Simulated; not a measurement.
Write a Python script for the program's Python interface that makes energies of removing a hydrogen of C₂H₆GeS₂, SMILES C[C](=S)[GeH2][SH]. Settings (for the species named): CAM-B3LYP, def2-SVP basis, multiplicity 1.

| atom | x (Å) | y (Å) | z (Å) |
| --- | --- | --- | --- |
| C | -1.5777 | -0.2181 | 0.5585 |
| C | -0.5980 | -0.0434 | -0.5631 |
| S | -0.9397 | -0.4578 | -1.8950 |
| Ge | 1.1277 | 0.7435 | -0.2362 |
| S | 2.7181 | -0.7251 | -0.7324 |
| H | -1.1485 | 0.1559 | 1.5112 |
| H | -2.5078 | 0.3513 | 0.3462 |
| H | -1.8257 | -1.2937 | 0.6853 |
| H | 1.2941 | 2.0070 | -1.1184 |
| H | 1.2494 | 1.1411 | 1.2570 |
| H | 2.2081 | -1.6607 | 0.1869 |

`c2h6ges2_bde.py`
```python
from dataclasses import dataclass

import dft as az


@dataclass(frozen=True)
class Options:
    basis_set: str = "def2-SVP"
    functional: str = "CAM-B3LYP"


settings = Options()


def total_energy(molecule, charge=0, unpaired=0):
    calc = (
        molecule.calculation()
        .basis(gaussian=settings.basis_set)
        .functional(settings.functional)
    )
    if charge:
        calc = calc.charge(charge)
    if unpaired:
        calc = calc.spin("collinear", total=unpaired)
    return calc.run(threads=1, backend="cpu").report["free_energy_ev"]

def without(molecule, index):
    rest = az.Crystal.molecule()
    for i, site in enumerate(molecule.cartesian_sites):
        if i != index:
            rest = rest.atom(site.symbol, site.position_ang)
    return rest

geometry_ang = [
    ("C", (-1.5777, -0.2181, 0.5585)),
    ("C", (-0.598, -0.0434, -0.5631)),
    ("S", (-0.9397, -0.4578, -1.895)),
    ("Ge", (1.1277, 0.7435, -0.2362)),
    ("S", (2.7181, -0.7251, -0.7324)),
    ("H", (-1.1485, 0.1559, 1.5112)),
    ("H", (-2.5078, 0.3513, 0.3462)),
    ("H", (-1.8257, -1.2937, 0.6853)),
    ("H", (1.2941, 2.007, -1.1184)),
    ("H", (1.2494, 1.1411, 1.257)),
    ("H", (2.2081, -1.6607, 0.1869)),
]
molecule = az.Crystal.molecule()
for symbol, xyz in geometry_ang:
    molecule = molecule.atom(symbol, xyz)

whole = total_energy(molecule, 0)
hydrogen = total_energy(az.Crystal.molecule().atom("H", (0, 0, 0)), 0, 1)
print(f"E(molecule) = {whole:.5f} eV, E(H) = {hydrogen:.5f} eV")
for index in [7, 9, 10]:
    radical = total_energy(without(molecule, index), 0, 1)
    print(f"H{index}: homolysis {(radical + hydrogen - whole):.3f} eV")
    anion = total_energy(without(molecule, index), -1)
    print(f"H{index}: loss of a proton {(anion - whole):.3f} eV")
```

`python c2h6ges2_bde.py` gives:
```text
E(molecule) = -80346.34912 eV, E(H) = -13.54842 eV
H7: homolysis 4.794 eV
H7: loss of a proton 16.849 eV
H9: homolysis 3.657 eV
H9: loss of a proton 16.544 eV
H10: homolysis 3.846 eV
H10: loss of a proton 15.233 eV
```

Total energies depend on the basis set; only differences at equal settings carry meaning. The geometry is a force-field or estimated start, not a minimum of this method, and the basis set is short of its limit. All parts are taken at fixed geometry, without zero-point energy. Anions want diffuse functions, which this basis lacks. Run time: 110 s on 1 thread of Arm Neoverse V1, with other jobs on the host, peak memory 0.67 GiB.
